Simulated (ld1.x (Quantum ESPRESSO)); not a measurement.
**An ultrasoft potential for europium, from input to tests**

Aim: build the potential from the settings below, then test how well it stands in for the atom: other configurations, scattering, ghost states and the plane-wave cutoff that it needs.

Program: ld1.x (Quantum ESPRESSO) 7.5. Reference atom: PBEsol, scalar-relativistic, spherical and spin-unpolarised. All values are calculated.

### Step 1. Starting point

The settings as typed:

```
element                 : europium (Eu, Z = 63)
type                    : ultrasoft
frozen core             : [Kr] 4d10
valence charge          : 17
reference configuration : 4f7 5s2 5p6 5d0 6s2 6p0
partial waves           : 5s (bound): rcut 2.05, rcutus 2.55 bohr; 6s (bound): rcut 2.05, rcutus 2.55 bohr; 5p (bound): rcut 2.50, rcutus 3.10 bohr; 6p (bound, empty): rcut 2.50, rcutus 3.10 bohr; 5d (bound, empty): rcut 3.05, rcutus 3.30 bohr; 5d channel at 1.6 Ry: rcut 3.05, rcutus 3.30 bohr; 4f (bound): rcut 0.80, rcutus 1.05 bohr; 4f channel at 3.1 Ry: rcut 0.80, rcutus 1.05 bohr
local potential         : all-electron potential smoothed inside 0.90 bohr (lloc = -2)
core correction         : a·sin(br)/r model core, default radius (core density twice the valence density)
augmentation charge     : built from norm-conserving waves at rcut, not smoothed further
```

The nodes and maxima of the atom's own shells, from an earlier all-electron run, set the scale for the radii.

All-electron outer shells of the reference configuration (PBEsol, scalar-relativistic, ld1.x):

```
shell  level (eV)  outermost node (bohr)  outermost maximum (bohr)
   4p     -258.03                   0.30                      0.55
   4d     -134.71                   0.27                      0.57
   5s      -44.70                   0.67                      1.23
   5p      -23.79                   0.72                      1.41
   6s       -3.64                   1.67                      3.60
   4f       -2.76                      –                      0.60
   5d       -1.57                   0.82                      2.16
   6p       -1.18                   2.02                      4.86
```

### Step 2. Generation

The input, Eu.in:

```
 &input
   title='Eu', zed=63., rel=1, dft='PBESOL', iswitch=3,
   config='[Xe] 4f7 5d0 6s2 6p0',
   nld=4, rlderiv=3.60, eminld=-5.0, emaxld=5.0, deld=0.02
 /
 &inputp
   pseudotype=3, tm=.true., lloc=-2, rcloc=0.90,
   nlcc=.true.,
   file_pseudopw='Eu.UPF', file_wfcaegen='ae.wfc', file_wfcncgen='nc.wfc', file_beta='beta', file_chi='chi', file_wfcusgen='us.wfc'
 /
8
5S  1  0   2.00   0.00  2.05  2.55  0.0
6S  2  0   2.00   0.00  2.05  2.55  0.0
5P  2  1   6.00   0.00  2.50  3.10  0.0
6P  3  1   0.00   0.00  2.50  3.10  0.0
5D  3  2   0.00   0.00  3.05  3.30  0.0
5D  3  2   0.00   1.60  3.05  3.30  0.0
4F  4  3   7.00   0.00  0.80  1.05  0.0
4F  4  3   0.00   3.10  0.80  1.05  0.0
 &test
   configts(1)='4f7 5s2 5p6 5d0 6s2 6p0'
 /
```

Started as:

```console
ld1.x < Eu.in > Eu.out
```

What the program wrote to Eu.out (without the banner and most projector matrices):

```text
     Program LD1 v.7.5
     --------------------------- All-electron run ----------------------------

     Eu
     scalar relativistic calculation

     atomic number is 63.00
     dft =PBESOL   lsd =0 sic =0 latt =0  beta=0.20 tr2=1.0E-14
     Exchange-correlation= PBESOL
                           (   1   4  10   8   0   0   0)
     mesh =1261 r(mesh) = 100.16965 a.u. xmin = -7.00 dx = 0.01250
     1 Ry =  13.60569312 eV, c = 137.03599908

     n l     nl                  e(Ry)          e(Ha)          e(eV)
     1 0     1S 1( 2.00)     -3553.7309     -1776.8654    -48350.9715
     2 0     2S 1( 2.00)      -583.5895      -291.7948     -7940.1398
     2 1     2P 1( 6.00)      -520.0039      -260.0019     -7075.0130
     3 0     3S 1( 2.00)      -128.4046       -64.2023     -1747.0340
     3 1     3P 1( 6.00)      -108.6199       -54.3100     -1477.8492
     4 0     4S 1( 2.00)       -25.4729       -12.7365      -346.5767
     4 1     4P 1( 6.00)       -18.9645        -9.4823      -258.0254
     3 2     3D 1(10.00)       -82.1628       -41.0814     -1117.8816
     5 0     5S 1( 2.00)        -3.2852        -1.6426       -44.6975
     5 1     5P 1( 6.00)        -1.7487        -0.8743       -23.7917
     4 2     4D 1(10.00)        -9.9012        -4.9506      -134.7128
     4 3     4F 1( 7.00)        -0.2026        -0.1013        -2.7562
     5 2     5D 1( 0.00)        -0.1157        -0.0579        -1.5748
     6 0     6S 1( 2.00)        -0.2676        -0.1338        -3.6408
     6 1     6P 1( 0.00)        -0.0867        -0.0433        -1.1793

     final scf error:  7.2E-15 reached in  32 iterations

     Etot =  -21680.610364 Ry,  -10840.305182 Ha, -294979.731335 eV

     Ekin =   23227.303023 Ry,   11613.651512 Ha,  316023.557008 eV
     Encl =  -52855.098254 Ry,  -26427.549127 Ha, -719130.246825 eV
     Eh   =    8423.628362 Ry,    4211.814181 Ha,  114609.302478 eV
     Exc  =    -476.443496 Ry,    -238.221748 Ha,   -6482.343996 eV

     normalization and overlap integrals

     s(1S/1S) =  1.000000  <r> =   0.0223  <r2> =    0.0007  r(max) =   0.0142
     s(2S/2S) =  1.000000  <r> =   0.0951  <r2> =    0.0107  r(max) =   0.0806
     s(2P/2P) =  1.000000  <r> =   0.0839  <r2> =    0.0086  r(max) =   0.0652
     s(3S/3S) =  1.000000  <r> =   0.2497  <r2> =    0.0712  r(max) =   0.2304
     s(3P/3P) =  1.000000  <r> =   0.2481  <r2> =    0.0713  r(max) =   0.2247
     s(4S/4S) =  1.000000  <r> =   0.5662  <r2> =    0.3618  r(max) =   0.5256
     s(4P/4P) =  1.000000  <r> =   0.5996  <r2> =    0.4089  r(max) =   0.5526
     s(3D/3D) =  1.000000  <r> =   0.2260  <r2> =    0.0600  r(max) =   0.1839
     s(5S/5S) =  1.000000  <r> =   1.3804  <r2> =    2.1459  r(max) =   1.2298
     s(5P/5P) =  1.000000  <r> =   1.6302  <r2> =    3.0283  r(max) =   1.4111
     s(4D/4D) =  1.000000  <r> =   0.6543  <r2> =    0.4971  r(max) =   0.5737
     s(4F/4F) =  1.000001  <r> =   0.9775  <r2> =    1.3478  r(max) =   0.5956
     s(5D/5D) =  1.000000  <r> =   3.3501  <r2> =   14.2201  r(max) =   2.1584
     s(6S/6S) =  1.000000  <r> =   4.2464  <r2> =   20.4952  r(max) =   3.6034
     s(6P/6P) =  1.000000  <r> =   5.9634  <r2> =   41.0214  r(max) =   4.8640

     ------------------------ End of All-electron run ------------------------

     --------------------- Generating US pseudopotential ---------------------

      Generating local potential from pseudized AE potential:
      Matching radius rcloc =   0.9000
      Enforcing V''(0)=0 (lloc=-2)

      Local pseudo, rcloc= 0.911 Estimated cut-off energy=    38.01 Ry

      Computing core charge for nlcc:

       r > 0.87 : true rho core
       r < 0.87 : rho core = a sin(br)/r    a=  34.85  b=   3.07

      Integrated core pseudo-charge :  13.01

      Wfc   5S  rcut= 2.028  Using Troullier-Martins method
      Wfc-us  5S rcutus= 2.539  Estimated cut-off energy=     8.84 Ry

      Wfc   6S  rcut= 2.028  Using Troullier-Martins method
      Wfc-us  6S rcutus= 2.539  Estimated cut-off energy=    18.01 Ry

      Wfc   5P  rcut= 2.477  Using Troullier-Martins method
      Wfc-us  5P rcutus= 3.101  Estimated cut-off energy=     9.14 Ry

      Wfc   6P  rcut= 2.477  Using Troullier-Martins method
      Wfc-us  6P rcutus= 3.101  Estimated cut-off energy=    17.15 Ry

      Wfc   5D  rcut= 3.025  Using Troullier-Martins method
      Wfc-us  5D rcutus= 3.260  Estimated cut-off energy=    10.69 Ry

      Wfc   5D  rcut= 3.025  Using Troullier-Martins method
      Wfc-us  5D rcutus= 3.260  Estimated cut-off energy=     9.47 Ry

      Wfc   4F  rcut= 0.804  Using Troullier-Martins method
      Wfc-us  4F rcutus= 1.059  Estimated cut-off energy=   139.75 Ry

      Wfc   4F  rcut= 0.804  Using Troullier-Martins method
      Wfc-us  4F rcutus= 1.059  Estimated cut-off energy=   185.59 Ry

     ------------------- End of pseudopotential generation -------------------

     [... the all-electron block is printed once more ...]


     Computing logarithmic derivative in   3.58097

       Warning: n=2, l=1 expected 0 nodes, found 1
       Setting wfc to zero for this iteration
       (This warning will only be printed once per wavefunction)

       Warning: n=1, l=0 expected 0 nodes, found 1
       Setting wfc to zero for this iteration
       (This warning will only be printed once per wavefunction)

       Warning: n=3, l=2 expected 0 nodes, found 1
       Setting wfc to zero for this iteration
       (This warning will only be printed once per wavefunction)

       Warning: n=3, l=1 expected 1 nodes, found 3
       Setting wfc to zero for this iteration
       (This warning will only be printed once per wavefunction)

       Zero norm: self consistency problem; state:  6 (l=  1, j=0.0)
     Computing logarithmic derivative in   3.58097
     Computing the partial wave expansion
     R is outside the sphere for l=    0 j= 0.00
     R is outside the sphere for l=    0 j= 0.00
     R is outside the sphere for l=    1 j= 0.00
     R is outside the sphere for l=    1 j= 0.00
     R is outside the sphere for l=    2 j= 0.00
     R is outside the sphere for l=    2 j= 0.00
     R is outside the sphere for l=    3 j= 0.00
     R is outside the sphere for l=    3 j= 0.00

     ---------------------- Testing the pseudopotential ----------------------

     Eu
     scalar relativistic calculation

     atomic number is 63.00   valence charge is 17.00
     dft =PBESOL   lsd =0 sic =0 latt =0  beta=0.20 tr2=1.0E-14
     mesh =1261 r(mesh) = 100.16965 xmin = -7.00 dx = 0.01250

     n l     nl             e AE (Ry)        e PS (Ry)    De AE-PS (Ry)
     4 3     4F   1( 7.00)       -0.20258       -0.33995        0.13737  !
     1 0     5S   1( 2.00)       -3.28520       -3.40684        0.12164  !
     2 1     5P   1( 6.00)       -1.74866       -1.86295        0.11429  !
     3 2     5D   1( 0.00)       -0.11575       -0.15047        0.03472  !
     2 0     6S   1( 2.00)       -0.26760       -0.24111       -0.02649  !
     3 1     6P   1( 0.00)       -0.08668       -0.08668        0.00000

     eps = 1.2E-15  iter = 23

     Etot =  -21680.610364 Ry,  -10840.305182 Ha, -294979.731335 eV
     Etotps =  -224.048137 Ry,    -112.024069 Ha,   -3048.330200 eV

     Ekin =      96.853310 Ry,      48.426655 Ha,    1317.756419 eV
     Encl =    -515.690499 Ry,    -257.845249 Ha,   -7016.326675 eV
     Ehrt =     176.326469 Ry,      88.163235 Ha,    2399.043832 eV
     Ecxc =     -60.482671 Ry,     -30.241335 Ha,    -822.908659 eV
     (Ecc =     -30.734537 Ry,     -15.367269 Ha,    -418.164683 eV)
     Epseu=      78.945253 Ry,      39.472626 Ha,    1074.104882 eV

     ---------------------- End of pseudopotential test ----------------------
```

Wall time 3.5 s (1 thread of Neoverse-V1, shared host). (Generation and the later configuration tests together.)

Partial waves on a coarse radial grid (AE all-electron, PS pseudo):

```
r (bohr)   4f AE   4f PS    5d AE   5d PS
   0.165  0.2322  0.0114   0.1369  0.0008
   0.330  0.7397  0.1419  -0.1067  0.0063
   0.495  0.9946  0.4668  -0.2239  0.0204
   0.660  1.0145  0.8005  -0.1453  0.0459
   0.825  0.9296  0.9048   0.0081  0.0839
   0.990  0.8154  0.8159   0.1631  0.1336
   1.155  0.7028  0.7028   0.2928  0.1927
   1.320  0.6018  0.6018   0.3916  0.2574
   1.485  0.5144  0.5144   0.4620  0.3232
   1.650  0.4402  0.4402   0.5089  0.3852
   1.815  0.3776  0.3776   0.5374  0.4395
   1.980  0.3249  0.3249   0.5521  0.4826
   2.145  0.2806  0.2806   0.5565  0.5129
   2.310  0.2432  0.2432   0.5537  0.5301
   2.475  0.2117  0.2117   0.5459  0.5356
   2.640  0.1851  0.1851   0.5347  0.5316
   2.805  0.1626  0.1626   0.5214  0.5211
   2.970  0.1434  0.1434   0.5068  0.5070
   3.135  0.1270  0.1270   0.4914  0.4915
   3.300  0.1130  0.1130   0.4757  0.4757
   3.465  0.1008  0.1008   0.4598  0.4598
   3.630  0.0903  0.0903   0.4437  0.4437
   3.795  0.0811  0.0811   0.4276  0.4276
   3.960  0.0730  0.0730   0.4115  0.4115
   4.125  0.0658  0.0658   0.3955  0.3955
   4.290  0.0595  0.0595   0.3796  0.3796
```

(Part 1 of 2 ends here.)
